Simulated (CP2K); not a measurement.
# GFN2-xTB run of CH8B2OSi (SMILES BBC[SiH2]O)

What is the energy difference between two shapes of CH8B2OSi at GFN2-xTB? The job is set up through an ASE script.

The calculation is run with CP2K 2026.2.

4 further runs of the same task are left out: 3 that didn't finish, 1 set aside as unsound or not needed.

## Step 1: Starting point

The species is CH8B2OSi (13 atoms), meant as a singlet with charge 0. SMILES: `BBC[SiH2]O`. The coordinates come from a GFN2-xTB relaxation. This is one conformer, not always the lowest.

Bond lengths: B1–B2 1.625 Å, B2–C3 1.564 Å, C3–Si4 1.912 Å, Si4–O5 1.631 Å, B1–H6 1.175 Å, B1–H7 1.175 Å, B2–H8 1.180 Å, C3–H9 1.091 Å, C3–H10 1.092 Å, Si4–H11 1.457 Å, Si4–H12 1.467 Å, O5–H13 0.953 Å. Some angles: B1–B2–C3 123.1°, B2–C3–Si4 108.1°, C3–Si4–O5 110.7°, B1–B2–H8 121.7°, C3–B2–H8 115.1°, B2–B1–H6 122.4°, B2–B1–H7 123.3°, B2–C3–H9 113.0°, B2–C3–H10 113.6°, Si4–C3–H9 106.7°.

## Step 2: Energy and gradient at GFN2-xTB

Input file molecule.xyz:

```xyz
13

B     -1.205790     1.334910     1.642310
B     -1.299380     0.129260     0.556560
C     -0.429130     0.078460    -0.742030
Si     1.142620    -0.941250    -0.362770
O      2.068950    -1.088610    -1.697300
H     -0.408460     1.344700     2.505470
H     -1.927790     2.262400     1.639870
H     -2.009130    -0.799060     0.720410
H     -0.932020    -0.417010    -1.573570
H     -0.108690     1.061520    -1.093290
H      0.862100    -2.342030    -0.075820
H      1.911410    -0.285410     0.701210
H      2.335300    -0.337890    -2.221070
```

Input file job.py:

```python
import numpy as np
from ase.io import read
from ase.calculators.cp2k import CP2K

atoms = read("molecule.xyz")
atoms.set_cell([14.3, 14.6, 14.7])
atoms.center()
cp2k_input = """
&FORCE_EVAL
 METHOD Quickstep
 &DFT
  &QS
   METHOD XTB
   EPS_DEFAULT 1.0E-10
   &XTB
    GFN_TYPE TBLITE
    &TBLITE
     METHOD GFN2
    &END TBLITE
    CHECK_ATOMIC_CHARGES F
   &END XTB
  &END QS
  &POISSON
   PERIODIC NONE
   POISSON_SOLVER ANALYTIC
  &END POISSON
  &SCF
   SCF_GUESS ATOMIC
   EPS_SCF 1.0E-07
   MAX_SCF 150
   ADDED_MOS 8
   &DIAGONALIZATION
    ALGORITHM STANDARD
   &END DIAGONALIZATION
   &MIXING
    METHOD DIRECT_P_MIXING
    ALPHA 0.4
   &END MIXING
   &SMEAR ON
    METHOD FERMI_DIRAC
    ELECTRONIC_TEMPERATURE [K] 300
   &END SMEAR
  &END SCF
  &PRINT
   &MOMENTS
    PERIODIC F
    REFERENCE COM
    MAX_MOMENT 1
   &END MOMENTS
   &MO ON
    ENERGIES T
    OCCUPATION_NUMBERS T
    NDIGITS 6
    &EACH
     QS_SCF 0
    &END EACH
    ADD_LAST NUMERIC
   &END MO
   &HIRSHFELD OFF
   &END HIRSHFELD
  &END PRINT
 &END DFT
 &SUBSYS
 &END SUBSYS
&END FORCE_EVAL
"""
calculator = CP2K(command="cp2k.psmp -s", label="molecule", inp=cp2k_input, basis_set=None, basis_set_file=None, potential_file=None, pseudo_potential=None, xc=None, cutoff=None, max_scf=None, charge=None, uks=False,
            force_eval_method=None, print_level="LOW", poisson_solver=None, stress_tensor=False)
atoms.calc = calculator
print("E / eV:", round(atoms.get_potential_energy(), 6))
forces = atoms.get_forces()
print(np.array2string(forces, precision=5, suppress_small=True))
print("largest force / (eV/A): %.4f" % np.linalg.norm(forces, axis=1).max())
```

On the command line:

```console
$ OMP_NUM_THREADS=1 python job.py
```

Standard output:

```text
E / eV: -394.248584
[[-0.00374  0.0037   0.00026]
 [-0.00417 -0.00007  0.00245]
 [ 0.00202 -0.00197 -0.00119]
 [ 0.00083  0.0004  -0.00092]
 [-0.00558 -0.00024  0.00334]
 [ 0.00024 -0.00316  0.0002 ]
 [ 0.00561 -0.00341 -0.0009 ]
 [-0.00055  0.00013 -0.00125]
 [-0.00023  0.00035 -0.00048]
 [-0.00003  0.00057  0.00099]
 [ 0.00155  0.00188  0.00144]
 [ 0.00005  0.00244 -0.00149]
 [ 0.004   -0.00064 -0.00244]]
largest force / (eV/A): 0.0066
```

molecule.out:

```text
CP2K| version string:                                       CP2K version 2026.2
 CP2K| Input file name                                              molecule.inp

 GLOBAL| Basis set file name                                           BASIS_SET
 GLOBAL| Potential file name                                           POTENTIAL
 GLOBAL| Coordinate file name                                      __STD_INPUT__
 GLOBAL| Method name                                                        CP2K
 GLOBAL| Project name                                                   molecule
 GLOBAL| Run type                                                   ENERGY_FORCE
 GLOBAL| FFT library                                                       FFTW3
 GLOBAL| Diagonalization library                                       ScaLAPACK
 GLOBAL| Global print level                                                  LOW
 GLOBAL| Total number of message passing processes                             1
 GLOBAL| Number of threads for this process                                    1
 GLOBAL| CPU model name                          Intel(R) Xeon(R) Platinum 8488C

 GENERATE|  Preliminary Number of Bonds generated:                             0
 GENERATE|  Achieved consistency in connectivity generation.

[... 6 lines left out ...]
 *** WARNING in qs_kind_types.F:2330 :: Information provided in the input ***
[... 65 lines left out ...]
  Step     Update method      Time    Convergence         Total energy    Change
[... 23 lines left out ...]
  Repulsive potential energy:                                   0.15031412848866
[... 2 lines left out ...]
  Non-self consistent dispersion energy:                        0.00000901928164
[... 4 lines left out ...]
  Total energy:                                               -14.48836951587994
[... 3 lines left out ...]
 TB_DIPOLE| Ref. Point [Bohr]      13.92319568      13.28447255      13.13883301
[... 2 lines left out ...]
 TB_DIPOLE| Derivative [a.u.]       0.00000000       0.00000000       0.00000000
[... 39 lines left out ...]
 -------------------------------------------------------------------------------
```

Run time: 1.5 s. Hardware: 1 thread of Intel Xeon Platinum 8488C (Sapphire Rapids), shared host; peak memory 0.19 GiB.

## Step 3: The distorted shape at the same level

Input file molecule.xyz:

```xyz
13

B     -1.252802     1.494757     1.513510
B     -1.414348     0.160135     0.348428
C     -0.589917     0.066783    -0.776662
Si     1.209527    -0.930189    -0.395207
O      1.966300    -1.068079    -1.756325
H     -0.362696     1.264469     2.583229
H     -1.898541     2.334598     1.744160
H     -2.039712    -0.822316     0.743212
H     -0.925482    -0.410308    -1.433448
H     -0.172609     1.125510    -1.004764
H      0.920439    -2.401197    -0.191971
H      2.182391    -0.306629     0.868776
H      2.400477    -0.293071    -2.226947
```

Input file run.py:

```python
import numpy as np
from ase.io import read
from ase.calculators.cp2k import CP2K

atoms = read("molecule.xyz")
atoms.set_cell([14.4, 14.7, 14.8])
atoms.center()
cp2k_input = """
&FORCE_EVAL
   METHOD Quickstep
   &DFT
      ! Quickstep
      &QS
         METHOD XTB
         EPS_DEFAULT 1.0E-10
         &XTB
            GFN_TYPE TBLITE
            &TBLITE
               METHOD GFN2
            &END TBLITE
            CHECK_ATOMIC_CHARGES F
         &END XTB
      &END QS
      ! no periodic images
      &POISSON
         PERIODIC NONE
         POISSON_SOLVER ANALYTIC
      &END POISSON
      &SCF
         SCF_GUESS ATOMIC
         EPS_SCF 1.0E-07
         MAX_SCF 150
         ADDED_MOS 8
         &DIAGONALIZATION
            ALGORITHM STANDARD
         &END DIAGONALIZATION
         &MIXING
            METHOD DIRECT_P_MIXING
            ALPHA 0.4
         &END MIXING
         &SMEAR ON
            METHOD FERMI_DIRAC
            ELECTRONIC_TEMPERATURE [K] 300
         &END SMEAR
      &END SCF
      &PRINT
         &MOMENTS
            PERIODIC F
            REFERENCE COM
            MAX_MOMENT 1
         &END MOMENTS
         &MO ON
            ENERGIES T
            OCCUPATION_NUMBERS T
            NDIGITS 6
            &EACH
               QS_SCF 0
            &END EACH
            ADD_LAST NUMERIC
         &END MO
         &HIRSHFELD OFF
         &END HIRSHFELD
      &END PRINT
   &END DFT
   ! structure
   &SUBSYS
   &END SUBSYS
&END FORCE_EVAL
"""
cp2k = CP2K(command="cp2k.psmp -s", label="calc", inp=cp2k_input, basis_set=None, basis_set_file=None, potential_file=None, pseudo_potential=None, xc=None, cutoff=None, max_scf=None, charge=None, uks=False,
            force_eval_method=None, print_level="LOW", poisson_solver=None, stress_tensor=False)
atoms.calc = cp2k
e = atoms.get_potential_energy()
f = atoms.get_forces()
print(f"energy = {e:.6f} eV")
print("forces (eV/angstrom):")
for s, v in zip(atoms.get_chemical_symbols(), f):
    print(f"{s:2s} {v[0]:10.5f} {v[1]:10.5f} {v[2]:10.5f}")
```

On the command line:

```console
$ OMP_NUM_THREADS=1 python run.py
```

Standard output:

```text
energy = -391.068428 eV
forces (eV/angstrom):
B     2.38953   -3.93613    0.85053
B    -2.84750    0.83379    6.81742
C     9.99267    7.62124    6.11518
Si   -1.77463    0.17659    3.17255
O     2.08215    1.61238   -2.72279
H    -1.35217    0.38413   -2.02582
H    -1.54919    2.22981    0.27411
H     0.14905    0.72415   -0.43978
H    -4.68483   -6.92179  -10.68782
H    -0.49200   -1.54543   -0.58928
H     0.12364    0.88636    0.03185
H    -1.23218   -0.57080   -1.55905
H    -0.80455   -1.49431    0.76291
```

calc.out:

```text
CP2K| version string:                                       CP2K version 2026.2
 CP2K| Input file name                                                  calc.inp

 GLOBAL| Basis set file name                                           BASIS_SET
 GLOBAL| Potential file name                                           POTENTIAL
 GLOBAL| Coordinate file name                                      __STD_INPUT__
 GLOBAL| Method name                                                        CP2K
 GLOBAL| Project name                                                       calc
 GLOBAL| Run type                                                   ENERGY_FORCE
 GLOBAL| FFT library                                                       FFTW3
 GLOBAL| Diagonalization library                                       ScaLAPACK
 GLOBAL| Global print level                                                  LOW
 GLOBAL| Total number of message passing processes                             1
 GLOBAL| Number of threads for this process                                    1
 GLOBAL| CPU model name                          Intel(R) Xeon(R) Platinum 8488C

 GENERATE|  Preliminary Number of Bonds generated:                             0
 GENERATE|  Achieved consistency in connectivity generation.

[... 6 lines left out ...]
 *** WARNING in qs_kind_types.F:2330 :: Information provided in the input ***
[... 65 lines left out ...]
  Step     Update method      Time    Convergence         Total energy    Change
[... 27 lines left out ...]
  Repulsive potential energy:                                   0.21126337483787
[... 2 lines left out ...]
  Non-self consistent dispersion energy:                        0.00001279341490
[... 4 lines left out ...]
  Total energy:                                               -14.37150092779732
[... 3 lines left out ...]
 TB_DIPOLE| Ref. Point [Bohr]      13.91756230      13.42314464      13.04575645
[... 2 lines left out ...]
 TB_DIPOLE| Derivative [a.u.]       0.00000000       0.00000000       0.00000000
[... 39 lines left out ...]
 -------------------------------------------------------------------------------
```

Wall time 1.4 s (1 thread of Intel Xeon Platinum 8488C (Sapphire Rapids), shared host); peak memory 0.19 GiB.

## Step 4: What came out

Level: GFN2-xTB.

```
                                                  quantity         value
                                 first shape: total energy  -14.48837 Eh
    first shape: dipole moment (from atomic charges alone)        1.08 D
                                  first shape: HOMO energy      -9.95 eV
                                  first shape: LUMO energy      -6.55 eV
                                first shape: HOMO–LUMO gap       3.40 eV
                             distorted shape: total energy  -14.37150 Eh
distorted shape: dipole moment (from atomic charges alone)        2.91 D
                              distorted shape: HOMO energy      -9.52 eV
                              distorted shape: LUMO energy      -6.46 eV
                            distorted shape: HOMO–LUMO gap       3.06 eV
                    energy change with the atoms displaced      3.180 eV
```

**Reading.** With the atoms displaced the energy rises by 3.18 eV (73 kcal/mol). The dipole (first shape) comes from point charges on the atoms alone, without atomic dipoles, so it is partial. The dipole (distorted shape) comes from point charges on the atoms alone, without atomic dipoles, so it is partial.
